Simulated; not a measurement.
# Y2Zn: which structure is lowest, part 2 of 3

2 trial structures of Y2Zn are relaxed, then compared.

DFT PBE, scalar-relativistic, plane waves, PAW. Earlier steps stand in the parts before.

## Step 4: Relaxing cell and atoms (candidate A)

input.yaml

```yaml
crystal:
  lattice:
    - [4.9429556078, 0.0, 0.0]
    - [0.0, 4.9429556078, 0.0]
    - [0.0, 0.0, 7.1292300751]
  atoms:
    - { symbol: "Y", position: [0.0, 0.5, 0.1978135195] }
    - { symbol: "Y", position: [0.0, 0.5, 0.6978135195] }
    - { symbol: "Y", position: [0.5, 0.0, 0.3021864805] }
    - { symbol: "Y", position: [0.5, 0.0, 0.8021864805] }
    - { symbol: Zn, position: [0.0, 0.0, 0.0] }
    - { symbol: Zn, position: [0.5, 0.5, 0.5] }
basis:
  ecutwfc: 420
kpoints:
  mp_grid: { grid: [8, 8, 6] }
hamiltonian:
  xc: pbe
scf:
  occupations: { method: gaussian, width: 0.1 }
output:
  forces: true
  stress: true
  eigenvalues: true
relax:
  adjacent_minimum: "off"
  f_tol: 0.01
  max_steps: 80
  cell: { stress_tol: 0.05 }
```

Command:

```
$ dft run input.yaml --threads 1 --pin off --max-ram 2560MiB --backend cpu --events-out ev --progress --plain --runs-dir out
```

The program printed (excerpt; [...] marks lines left out):

```text
Warning: RAYON_NUM_THREADS=1 ignored (pool sized by the plan → 1); use --threads N
[...]
Pseudopotentials: kind: paw
Pseudopotential: Y, paw, valence charge 11, recommended cutoff 420 eV (normal), Y.paw
Pseudopotential: Zn, paw, valence charge 12, recommended cutoff 420 eV (normal), Zn.paw
Functional definition: PBE
[...]
Crystal: 6 atoms, lattice volume = 174.187 Å³
[...]
    - [1.7045974934769779e-34, 4.954814956318375, 0.0]
    - [0.0, 0.0, 7.122133070493511]
  atoms:
    - { symbol: Y, position: [-5.073323494544639e-38, 0.5, 0.19765169650686307] }
    - { symbol: Y, position: [5.580655843998916e-37, 0.5, 0.6976516965068631] }
    - { symbol: Y, position: [0.5, 1.0146646989088744e-37, 0.3023483034931369] }
    - { symbol: Y, position: [0.5, -2.029329397817802e-37, 0.8023483034931368] }
    - { symbol: Zn, position: [-1.2683308736361202e-36, 1.014664698908896e-37, -4.6149868737619297e-35] }
    - { symbol: Zn, position: [0.5, 0.5, 0.49999999999999994] }
```

Run time: 96 s. Hardware: 1 thread of Arm Neoverse V1, shared host; peak memory 0.6 GiB.

Step by step:

```
step  E - E(step 1) (eV/cell)  largest force component (eV/Å)  pressure (GPa)  volume (Å³)
   1                   0.0000                          0.0022            0.13       174.19
   2                  -0.0003                          0.0022           -0.04       174.85
   3                  -0.0004                          0.0022           -0.04       174.85
```

Step 1 is the start. Step 3 repeats the geometry before it on a plane-wave basis chosen anew for that cell, so its energy need not be comparable with the rows above.

|  | before | after | change |
| --- | --- | --- | --- |
| a (Å) | 4.943 | 4.955 | +0.2 % |
| b (Å) | 4.943 | 4.955 | +0.2 % |
| c (Å) | 7.129 | 7.122 | -0.1 % |
| volume (Å³/atom) | 29.03 | 29.14 | +0.4 % |
| shortest distance (Å) | 2.846 | 2.849 | +0.1 % |
| space group (0.01 Å) | P4_2/nmc | P4_2/nmc | same |

Forces and stress were held to the start's 16 operations: a distortion of lower symmetry was not tested.

## Step 5: Changed: preconditioner local_kerker

input.yaml

```yaml
crystal:
  lattice:
    - [4.9548149563, 0.0, 0.0]
    - [0.0, 4.9548149563, 0.0]
    - [0.0, 0.0, 7.1221330705]
  atoms:
    - { symbol: "Y", position: [0.0, 0.5, 0.1976516965] }
    - { symbol: "Y", position: [0.0, 0.5, 0.6976516965] }
    - { symbol: "Y", position: [0.5, 0.0, 0.3023483035] }
    - { symbol: "Y", position: [0.5, 0.0, 0.8023483035] }
    - { symbol: Zn, position: [0.0, 0.0, 0.0] }
    - { symbol: Zn, position: [0.5, 0.5, 0.5] }
basis:
  ecutwfc: 420
kpoints:
  mp_grid: { grid: [8, 8, 6] }
hamiltonian:
  xc: pbe
scf:
  occupations: { method: gaussian, width: 0.1 }
  mixing: { preconditioner: local_kerker }
output:
  forces: true
  eigenvalues: true
  stress: true
```

Command:

```
$ dft run input.yaml --threads 1 --pin off --max-ram 2560MiB --backend cpu --events-out ev --progress --plain --runs-dir out
```

The program printed (excerpt; [...] marks lines left out):

```text
Warning: RAYON_NUM_THREADS=1 ignored (pool sized by the plan → 1); use --threads N
[...]
[... 4 set-up lines as earlier in the session ...]
[...]
Crystal: 6 atoms, lattice volume = 174.850 Å³
[...]
  atom   3  Y      0.00000000     0.00000000    -0.00215548
  atom   4  Y      0.00000000     0.00000000    -0.00215548
  atom   5  Zn     0.00000000     0.00000000     0.00000000
  atom   6  Zn     0.00000000     0.00000000    -0.00000000
[...]
--- Stress (GPa, compression-positive) ---
       -0.046230       0.000000       0.000000
        0.000000      -0.046230       0.000000
        0.000000       0.000000      -0.041254
  P = ⅓ Tr σ = -0.0446 GPa (-0.446 kbar)
--- Band table (eV; the first three rows and the last of 60) ---
[...]
```

Run time: 30 s. Hardware: 1 thread of Arm Neoverse V1, shared host; peak memory 0.58 GiB.

```
    run     ending  energy change  pressure (GPa)  gap (eV)  force (eV/Å)  cycles  time
 step 4  converged              0             0.0      0.00          0.00       -  96 s
variant  converged   0.0 meV/atom             0.0      0.00          0.00       8  30 s
```

The changed mixing doesn't alter the result here (within 0.5 meV/atom).

## Step 6: Candidate B: ThCu2 type (P6/mmm, No. 191)

The structure is hexagonal, space group P6/mmm (No. 191). Conventional cell: a = 4.576 Å, b = 4.576 Å, c = 3.613 Å, α = 90.00°, β = 90.00°, γ = 120.00°. Y (site symmetry -6m2) has 3 Y at 2.64 Å as nearest neighbours. Around Zn (site symmetry 6/mmm) lie 12 Y at 3.20 Å and 2 Zn at 3.61 Å.

```cif
data_structure
_symmetry_space_group_name_H-M 'P6/mmm'
_symmetry_Int_Tables_number 191
_cell_length_a 4.5761
_cell_length_b 4.5761
_cell_length_c 3.6127
_cell_angle_alpha 90.000
_cell_angle_beta 90.000
_cell_angle_gamma 120.000
_cell_volume 65.52
loop_
_atom_site_label
_atom_site_type_symbol
_atom_site_symmetry_multiplicity
_atom_site_Wyckoff_symbol
_atom_site_fract_x
_atom_site_fract_y
_atom_site_fract_z
_atom_site_occupancy
Y1 Y 2 d 0.33333 0.66667 0.50000 1
Zn1 Zn 1 a 0.00000 0.00000 0.00000 1
```

## Step 7: Probe: one point at the start (candidate B)

input.yaml

```yaml
crystal:
  lattice:
    - [4.5760993038, 0.0, 0.0]
    - [-2.2880496518, 3.9630182473, 0.0]
    - [0.0, 0.0, 3.6127103399]
  atoms:
    - { symbol: "Y", position: [0.3333333333, 0.6666666667, 0.5] }
    - { symbol: "Y", position: [0.6666666667, 0.3333333333, 0.5] }
    - { symbol: Zn, position: [0.0, 0.0, 0.0] }
basis:
  ecutwfc: 420
kpoints:
  mp_grid: { grid: [6, 6, 6] }
hamiltonian:
  xc: pbe
scf:
  occupations: { method: gaussian, width: 0.1 }
  lower_state_search: "off"
output:
  forces: true
  stress: true
  eigenvalues: true
```

Command:

```
$ dft run input.yaml --threads 1 --pin off --max-ram 2560MiB --backend cpu --events-out ev --progress --plain --runs-dir out
```

The program printed (excerpt; [...] marks lines left out):

```text
Warning: RAYON_NUM_THREADS=1 ignored (pool sized by the plan → 1); use --threads N
[...]
[... 4 set-up lines as earlier in the session ...]
[...]
Crystal: 3 atoms, lattice volume = 65.517 Å³
[...]
Fermi energy:    12.002990 eV
[...]
--- Forces (eV/Å), atoms counted from 1 ---
  atom   1  Y     -0.00000000     0.00000000     0.00000000
  atom   2  Y      0.00000000    -0.00000000     0.00000000
  atom   3  Zn     0.00000000     0.00000000     0.00000000
[...]
--- Stress (GPa, compression-positive) ---
       18.018541       0.000000       0.000000
        0.000000      18.018541       0.000000
        0.000000       0.000000     -10.870317
  P = ⅓ Tr σ = 8.3889 GPa (83.889 kbar)
--- Band table (eV; the first three rows and the last of 28) ---
[... band rows left out ...]
[...]
```

Run time: 2.8 s. Hardware: 1 thread of Arm Neoverse V1, shared host; peak memory 0.33 GiB.

From the probe: pressure 8.4 GPa, largest force 0.00 eV/Å, gap on this mesh none (metal). Stress or forces are large, so a loose relaxation on a coarse mesh comes first.

## Step 8: Rough relaxation on the coarse mesh (candidate B)

input.yaml, as its differences from that of step 7:

```diff
@@ -22 +22,6 @@
   eigenvalues: true
+relax:
+  adjacent_minimum: "off"
+  f_tol: 0.04
+  max_steps: 70
+  cell: { stress_tol: 0.4 }
```

Command:

```
$ dft run input.yaml --threads 1 --pin off --max-ram 2560MiB --backend cpu --events-out ev --progress --plain --runs-dir out
```

The program printed:

```text
Warning: RAYON_NUM_THREADS=1 ignored (pool sized by the plan → 1); use --threads N
[... 9 set-up lines as earlier in the session ...]
Crystal: 3 atoms, lattice volume = 65.517 Å³
Basis set: ecut = 420 eV, 1291 PW (Γ), exchange–correlation on 64×64×50 points (8 copies of the dense FFT grid, shifted against one another)
Bands: 21, of which v1, the nominal top of the filled ones, is band 17 counted from 1 (16 counted from 0)
Symmetry: 24 space group operations
Space group: P6/mmm (ITA 191), of the structure as read, at distance tolerance 4.0e-5 Å
k-points: 28 of 216
[... 8 set-up lines as earlier in the session ...]
SCF iter   1: F=—  HF=-11014.618336 eV  |F-HF|=—  |Δ(HF+E_count)|=         —  Δρ=7.32e-3  dr2=8.58e-2  ethr=1.77e-3  ⟨swp⟩=5.4  Hψ=2693  notcnv=0
preconditioner: auto → Kerker (q_TF=auto, 2.446 Å⁻¹)  [metal: Δε(μ)=0.094 eV  Ē_g=13.366 eV  σ=0.100 eV  W_gap=0.44  n_scr=20 (ndim 8)  ℏωp=25.1 eV  f_vac=0.000  D(μ)=1.55/eV (n_scr^D=8)]
SCF iter   2: F=—  HF=-11014.602003 eV  |F-HF|=—  |Δ(HF+E_count)|=   1.63e-2  Δρ=4.67e-3  dr2=3.78e-2  ethr=2.52e-4  ⟨swp⟩=1.0  Hψ=812  notcnv=0
SCF iter   3: F=—  HF=-11014.589322 eV  |F-HF|=—  |Δ(HF+E_count)|=   1.27e-2  Δρ=9.46e-4  dr2=7.10e-4  ethr=1.11e-4  ⟨swp⟩=2.0  Hψ=699  notcnv=0
SCF iter   4: F=—  HF=-11014.589447 eV  |F-HF|=—  |Δ(HF+E_count)|=   1.25e-4  Δρ=1.32e-3  dr2=7.06e-4  ethr=2.09e-6  ⟨swp⟩=2.4  Hψ=1014  notcnv=0
SCF iter   5: F=—  HF=-11014.589063 eV  |F-HF|=—  |Δ(HF+E_count)|=   3.85e-4  Δρ=1.36e-4  dr2=9.87e-6  ethr=2.08e-6  ⟨swp⟩=2.0  Hψ=769  notcnv=0
SCF iter   6: F=—  HF=-11014.589052 eV  |F-HF|=—  |Δ(HF+E_count)|=   1.05e-5  Δρ=5.23e-5  dr2=1.40e-6  ethr=2.90e-8  ⟨swp⟩=2.6  Hψ=864  notcnv=0
SCF iter   7: F=-11014.589052 eV  HF=-11014.589052 eV  |F-HF|=1.27e-8  |Δ(HF+E_count)|=   2.44e-7  Δρ=7.66e-6  dr2=2.34e-8  ethr=2.94e-10  ⟨swp⟩=3.3  Hψ=2362  notcnv=0
SCF 1 converged in 7 iterations: F = -11014.589052 eV  dr2 = 2.34e-8
relax step   1: F+E_penalty+E_count = -11014.58905201 eV  Δ(F+E_penalty+E_count) = +0.000e0 eV  max|allowed force component| = 1.172e-16 eV/Å  Δτ_max = 0.0000 Å  P = +8.389 GPa  Ω = 65.517 Å³  (7 SCF iters, dr2 threshold 1.00e-7 eV, accepted)
Crystal: 3 atoms, lattice volume = 69.019 Å³
Basis set: ecut = 420 eV, 1307 PW (Γ), exchange–correlation on 64×64×50 points (8 copies of the dense FFT grid, shifted against one another)
[... 2 set-up lines as earlier in the session ...]
iter 1 solved again at ethr=2.93e-4 eV; its pass at ethr=3.10e-3 eV (dr2=9.97e-2 eV) is discarded
SCF iter   1: F=—  HF=-11015.337778 eV  |F-HF|=—  |Δ(HF+E_count)|=         —  Δρ=9.92e-3  dr2=1.01e-1  ethr=2.93e-4  ⟨swp⟩=1.3  Hψ=4251  notcnv=0
preconditioner: auto → Kerker (q_TF=auto, 2.425 Å⁻¹)  [metal: Δε(μ)=0.071 eV  Ē_g=13.373 eV  σ=0.100 eV  W_gap=0.37  n_scr=20 (ndim 8)  ℏωp=24.5 eV  f_vac=0.000  D(μ)=1.61/eV (n_scr^D=8)]
SCF iter   2: F=—  HF=-11015.317305 eV  |F-HF|=—  |Δ(HF+E_count)|=   2.05e-2  Δρ=4.70e-3  dr2=2.67e-2  ethr=2.93e-4  ⟨swp⟩=2.0  Hψ=904  notcnv=0
SCF iter   3: F=—  HF=-11015.310169 eV  |F-HF|=—  |Δ(HF+E_count)|=   7.14e-3  Δρ=3.60e-3  dr2=1.19e-2  ethr=7.85e-5  ⟨swp⟩=2.0  Hψ=980  notcnv=0
SCF iter   4: F=—  HF=-11015.306268 eV  |F-HF|=—  |Δ(HF+E_count)|=   3.90e-3  Δρ=8.38e-4  dr2=3.37e-4  ethr=3.51e-5  ⟨swp⟩=2.0  Hψ=840  notcnv=0
SCF iter   5: F=—  HF=-11015.306357 eV  |F-HF|=—  |Δ(HF+E_count)|=   8.87e-5  Δρ=1.53e-4  dr2=3.22e-5  ethr=9.90e-7  ⟨swp⟩=2.0  Hψ=1012  notcnv=0
SCF iter   6: F=—  HF=-11015.306345 eV  |F-HF|=—  |Δ(HF+E_count)|=   1.24e-5  Δρ=6.66e-5  dr2=2.31e-6  ethr=9.48e-8  ⟨swp⟩=2.1  Hψ=956  notcnv=0
SCF iter   7: F=-11015.306345 eV  HF=-11015.306345 eV  |F-HF|=7.11e-8  |Δ(HF+E_count)|=   2.16e-7  Δρ=1.31e-5  dr2=2.05e-7  ethr=8.82e-10  ⟨swp⟩=7.6  Hψ=3331  notcnv=0
SCF 2 converged in 7 iterations: F = -11015.306345 eV  dr2 = 2.05e-7
relax step   2: F+E_penalty+E_count = -11015.30634497 eV  Δ(F+E_penalty+E_count) = -7.173e-1 eV  max|allowed force component| = 1.234e-17 eV/Å  Δτ_max = 0.0000 Å  P = +3.947 GPa  Ω = 69.019 Å³  energy of the carried Pulay correction = -4.311e-4 eV  (7 SCF iters, dr2 threshold 3.00e-7 eV, accepted)
Crystal: 3 atoms, lattice volume = 70.215 Å³
Basis set: ecut = 420 eV, 1373 PW (Γ), exchange–correlation on 64×64×50 points (8 copies of the dense FFT grid, shifted against one another)
iter 1 solved again at ethr=1.28e-4 eV; its pass at ethr=3.10e-3 eV (dr2=4.36e-2 eV) is discarded
SCF iter   1: F=—  HF=-11015.663289 eV  |F-HF|=—  |Δ(HF+E_count)|=         —  Δρ=6.64e-3  dr2=4.44e-2  ethr=1.28e-4  ⟨swp⟩=2.0  Hψ=4591  notcnv=0
preconditioner: auto → Kerker (q_TF=auto, 2.418 Å⁻¹)  [metal: Δε(μ)=0.071 eV  Ē_g=13.230 eV  σ=0.100 eV  W_gap=0.38  n_scr=20 (ndim 8)  ℏωp=24.3 eV  f_vac=0.000  D(μ)=3.04/eV (n_scr^D=26)]
SCF iter   2: F=—  HF=-11015.654558 eV  |F-HF|=—  |Δ(HF+E_count)|=   8.73e-3  Δρ=3.71e-3  dr2=1.68e-2  ethr=1.28e-4  ⟨swp⟩=2.0  Hψ=726  notcnv=0
SCF iter   3: F=—  HF=-11015.652401 eV  |F-HF|=—  |Δ(HF+E_count)|=   2.16e-3  Δρ=3.36e-3  dr2=4.87e-3  ethr=4.94e-5  ⟨swp⟩=2.9  Hψ=1221  notcnv=0
SCF iter   4: F=—  HF=-11015.649395 eV  |F-HF|=—  |Δ(HF+E_count)|=   3.01e-3  Δρ=6.03e-4  dr2=2.13e-4  ethr=1.43e-5  ⟨swp⟩=3.0  Hψ=1165  notcnv=0
SCF iter   5: F=—  HF=-11015.649389 eV  |F-HF|=—  |Δ(HF+E_count)|=   5.85e-6  Δρ=2.22e-4  dr2=5.48e-5  ethr=6.25e-7  ⟨swp⟩=2.6  Hψ=1108  notcnv=0
SCF iter   6: F=—  HF=-11015.649372 eV  |F-HF|=—  |Δ(HF+E_count)|=   1.73e-5  Δρ=5.42e-5  dr2=2.14e-6  ethr=1.61e-7  ⟨swp⟩=2.6  Hψ=1015  notcnv=0
SCF iter   7: F=-11015.649372 eV  HF=-11015.649372 eV  |F-HF|=1.74e-7  |Δ(HF+E_count)|=   1.76e-7  Δρ=2.06e-5  dr2=2.88e-7  ethr=8.82e-10  ⟨swp⟩=8.3  Hψ=3388  notcnv=0
SCF 3 converged in 7 iterations: F = -11015.649372 eV  dr2 = 2.88e-7
relax step   3: F+E_penalty+E_count = -11015.64937203 eV  Δ(F+E_penalty+E_count) = -3.430e-1 eV  max|allowed force component| = 1.234e-17 eV/Å  Δτ_max = 0.0000 Å  P = +2.821 GPa  Ω = 70.215 Å³  energy of the carried Pulay correction = -5.512e-4 eV  (7 SCF iters, dr2 threshold 3.00e-7 eV, accepted)
[... 11 lines left out ...]
relax step   4: F+E_penalty+E_count = -11015.78975360 eV  Δ(F+E_penalty+E_count) = -1.404e-1 eV  max|allowed force component| = 3.701e-17 eV/Å  Δτ_max = 0.0000 Å  P = +0.676 GPa  Ω = 72.834 Å³  energy of the carried Pulay correction = -8.466e-4 eV  (6 SCF iters, dr2 threshold 3.00e-7 eV, accepted)
[... 11 lines left out ...]
relax step   5: F+E_penalty+E_count = -11015.80184781 eV  Δ(F+E_penalty+E_count) = -1.209e-2 eV  max|allowed force component| = 3.855e-17 eV/Å  Δτ_max = 0.0000 Å  P = +0.153 GPa  Ω = 73.585 Å³  energy of the carried Pulay correction = -9.291e-4 eV  (6 SCF iters, dr2 threshold 3.00e-7 eV, accepted)
[... 12 lines left out ...]
relax step   6: F+E_penalty+E_count = -11015.80247908 eV  Δ(F+E_penalty+E_count) = -6.313e-4 eV  max|allowed force component| = 1.850e-17 eV/Å  Δτ_max = 0.0000 Å  P = -0.016 GPa  Ω = 73.782 Å³  energy of the carried Pulay correction = -9.434e-4 eV  (7 SCF iters, dr2 threshold 3.00e-7 eV, accepted)
[... 12 lines left out ...]
relax step   7: F+E_penalty+E_count = -11015.80405428 eV  Δ(F+E_penalty+E_count) = -1.575e-3 eV  max|allowed force component| = 2.930e-17 eV/Å  Δτ_max = 0.0000 Å  P = -0.006 GPa  Ω = 73.789 Å³  energy of the carried Pulay correction = -9.492e-4 eV  (6 SCF iters, dr2 threshold 3.00e-7 eV, accepted)
[... 12 lines left out ...]
relax step   8: F+E_penalty+E_count = -11015.81483698 eV  Δ(F+E_penalty+E_count) = -1.078e-2 eV  max|allowed force component| = 3.238e-17 eV/Å  Δτ_max = 0.0000 Å  P = +0.262 GPa  Ω = 73.789 Å³  stress off target by 4.56e-1 GPa  SCF on the basis re-selected at this cell (its energy is not comparable with the rows above)  (7 SCF iters)
[... 10 lines left out ...]
relax step   9: F+E_penalty+E_count = -11015.81582011 eV  Δ(F+E_penalty+E_count) = -9.831e-4 eV  max|allowed force component| = 3.855e-17 eV/Å  Δτ_max = 0.0000 Å  P = +0.009 GPa  Ω = 74.231 Å³  energy of the carried Pulay correction = -5.565e-5 eV  (5 SCF iters, dr2 threshold 3.00e-7 eV, accepted)
iter 1 solved again at ethr=7.28e-8 eV; its pass at ethr=3.10e-3 eV (dr2=2.47e-5 eV) is discarded
SCF iter   1: F=—  HF=-11015.815855 eV  |F-HF|=—  |Δ(HF+E_count)|=         —  Δρ=8.95e-5  dr2=1.44e-7  ethr=7.28e-8  ⟨swp⟩=3.0  Hψ=4240  notcnv=0
preconditioner: auto → Kerker (q_TF=auto, 2.395 Å⁻¹)  [metal: Δε(μ)=0.013 eV  Ē_g=13.111 eV  σ=0.100 eV  W_gap=0.07  n_scr=14 (ndim 8)  ℏωp=23.6 eV  f_vac=0.000  D(μ)=3.96/eV (n_scr^D=32)]
SCF iter   2: F=—  HF=-11015.815866 eV  |F-HF|=—  |Δ(HF+E_count)|=   1.07e-5  Δρ=4.66e-5  dr2=8.82e-8  ethr=4.22e-10  ⟨swp⟩=2.0  Hψ=776  notcnv=0
SCF iter   3: F=—  HF=-11015.815872 eV  |F-HF|=—  |Δ(HF+E_count)|=   5.69e-6  Δρ=1.74e-5  dr2=8.11e-9  ethr=2.59e-10  ⟨swp⟩=2.0  Hψ=752  notcnv=0
SCF iter   4: F=-11015.815873 eV  HF=-11015.815873 eV  |F-HF|=1.49e-8  |Δ(HF+E_count)|=   9.45e-7  Δρ=2.54e-6  dr2=1.42e-9  ethr=5.65e-12  ⟨swp⟩=2.9  Hψ=2191  notcnv=0
SCF 10 converged in 4 iterations: F = -11015.815873 eV  dr2 = 1.42e-9
relax step  10: F+E_penalty+E_count = -11015.81587284 eV  Δ(F+E_penalty+E_count) = -5.273e-5 eV  max|allowed force component| = 4.009e-17 eV/Å  Δτ_max = 0.0000 Å  P = +0.008 GPa  Ω = 74.231 Å³  stress off target by 6.23e-2 GPa  SCF on the basis re-selected at this cell (its energy is not comparable with the rows above)  (4 SCF iters)
basis re-selected at this cell: Δ(F+E_penalty+E_count) = -5.273e-5 eV, ΔP = -0.000 GPa vs the last step (what re-selecting the basis moved, of the pressure what is left beyond the Pulay correction that the steps carried, after the strain that the cell walked since its last selection, with what the two solves' SCF thresholds leave and, on support functions, any second-order correction that the steps lacked; it is no measure of the basis error at this ecutwfc). This SCF's stress stands 6.23e-2 GPa from its target on what of the cell is left free (relax.cell.stress_tol is 4.00e-1 GPa) and its largest allowed force component is 4.01e-17 eV/Å (relax.f_tol is 4.00e-2 eV/Å): within both
SCF converged after 4 iterations
Free energy (F): -11015.815873 eV
Harris-Foulkes:  -11015.815873 eV  (|F-HF|=1.49e-8)
Internal energy: -11015.796080 eV  (E = F + TS)
E sigma→0 (E₀):  -11015.805976 eV
Entropy (-TS):   -0.019793 eV (-6.598 meV/atom)
Fermi energy:    10.574021 eV
--- Per-component energies (eV) ---
  E_band       = -165.522658
  E_kinetic    = 744.527583
  E_local      = -2854.086323  (includes V_loc(G=0)·N_el)
  E_nonlocal   = 711.912842
  E_hartree    = 1091.620771
  E_xc         = -484.779732
  E_vxc        = -451.395400  (∫ρ·V_xc dr)
  E_paw        = -7476.452401  (= ΣΔE_a)
  E_vpaw       = -499.720767  (= ΣTr[D̂ρ^β])
  E_aug_tail   = -0.000356  (compensation charges beyond the density's cutoff)
  E_ewald      = -2748.538464
  E_smearing   = -0.019793  (= −TS)
  E_closure    = 0.000000  (closes the sum)
  Σ components = -11015.815873   (vs F -11015.815873, Δ=0.00e0)
--- Forces (eV/Å), atoms counted from 1 ---
  atom   1  Y      0.00000000     0.00000000     0.00000000
  atom   2  Y     -0.00000000    -0.00000000     0.00000000
  atom   3  Zn     0.00000000     0.00000000     0.00000000
  max |Σ_I F_I| component: 4.63e-18 eV/Å
--- Stress (GPa, compression-positive) ---
        0.043624      -0.000000       0.000000
        0.000000       0.043624       0.000000
        0.000000       0.000000      -0.062262
  P = ⅓ Tr σ = 0.0083 GPa (0.083 kbar)
--- Band table (eV; the first three rows and the last of 28) ---
  k-point 0: bands = ["-32.2424", "-32.0232", "-12.6504", "-12.6504", "-11.8392", "-11.8392", "-11.6445", "-11.4656", "3.7354", "3.9855", "3.9855", "4.0749", "4.0749", "4.3502", "9.4564", "9.4564", "9.5695", "10.7239", "11.6351", "11.6351", "12.9782"]
  k-point 1: bands = ["-32.2112", "-31.9938", "-12.6118", "-12.6118", "-11.9466", "-11.8102", "-11.8102", "-11.7365", "3.8566", "3.9850", "3.9850", "4.0138", "4.0138", "4.8395", "9.7769", "9.7769", "10.3812", "11.2364", "11.2364", "11.9169", "13.1055"]
  k-point 2: bands = ["-32.1477", "-31.9342", "-12.5334", "-12.5334", "-12.5097", "-12.2466", "-11.7515", "-11.7515", "3.9000", "3.9000", "3.9814", "3.9814", "4.0407", "6.2492", "10.0935", "10.0935", "10.5698", "10.5698", "10.6453", "12.9396", "12.9396"]
  k-point 27: bands = ["-32.0109", "-32.0109", "-12.6319", "-12.6319", "-12.5967", "-12.1128", "-12.1128", "-11.6063", "3.8523", "3.8523", "4.0200", "4.0200", "4.0982", "7.4012", "9.2301", "9.4367", "9.4367", "11.5319", "11.5319", "12.6059", "12.8018"]
--- Relaxed structure (8 steps of the walk, 8 accepted, 2 SCFs on fresh bases) ---
  F+E_penalty+E_count = -11015.81587284 eV   max|allowed force component| = 4.009e-17 eV/Å   (the final SCF, on the basis selected at the relaxed cell)
  cell:  # Å, volume = 74.2308 Å³
    - [5.272006130935936, -6.651487920986563e-11, 0.0]
    - [-2.6360030654103643, 4.565691238331088, 0.0]
    - [0.0, 0.0, 3.083909146877429]
  atoms:
    - { symbol: Y, position: [0.3333333333333333, 0.6666666666666666, 0.5] }
    - { symbol: Y, position: [0.6666666666666667, 0.3333333333333334, 0.5] }
    - { symbol: Zn, position: [-4.2122425108272323e-35, -9.652014255439253e-35, 0.0] }
```

It took 34 s on 1 thread of Arm Neoverse V1, shared host; peak memory 0.36 GiB.

Step by step:

| step | E - E(step 1) (eV/cell) | largest force component (eV/Å) | pressure (GPa) | volume (Å³) |
| --- | --- | --- | --- | --- |
| 1 | 0.0000 | 0.0000 | 8.39 | 65.52 |
| 2 | -0.7173 | 0.0000 | 3.95 | 69.02 |
| 3 | -1.0603 | 0.0000 | 2.82 | 70.22 |
| 4 | -1.2007 | 0.0000 | 0.68 | 72.83 |
| 5 | -1.2128 | 0.0000 | 0.15 | 73.59 |
| 6 | -1.2134 | 0.0000 | -0.02 | 73.78 |
| 7 | -1.2150 | 0.0000 | -0.01 | 73.79 |
| 8 | -1.2258 | 0.0000 | 0.26 | 73.79 |
| 9 | -1.2268 | 0.0000 | 0.01 | 74.23 |
| 10 | -1.2268 | 0.0000 | 0.01 | 74.23 |

Step 1 is the start. Steps 8, 10 each repeat the geometry before them on a plane-wave basis chosen anew, so the energy can jump there without any move.

|  | before | after | change |
| --- | --- | --- | --- |
| a (Å) | 4.576 | 5.272 | +15.2 % |
| b (Å) | 4.576 | 5.272 | +15.2 % |
| c (Å) | 3.613 | 3.084 | -14.6 % |
| volume (Å³/atom) | 21.84 | 24.74 | +13.3 % |
| shortest distance (Å) | 2.642 | 3.044 | +15.2 % |
| space group (0.01 Å) | P6/mmm | P6/mmm | same |

Forces and stress were held to the start's 24 operations: a distortion of lower symmetry was not tested.

[end of part 2 of 3]
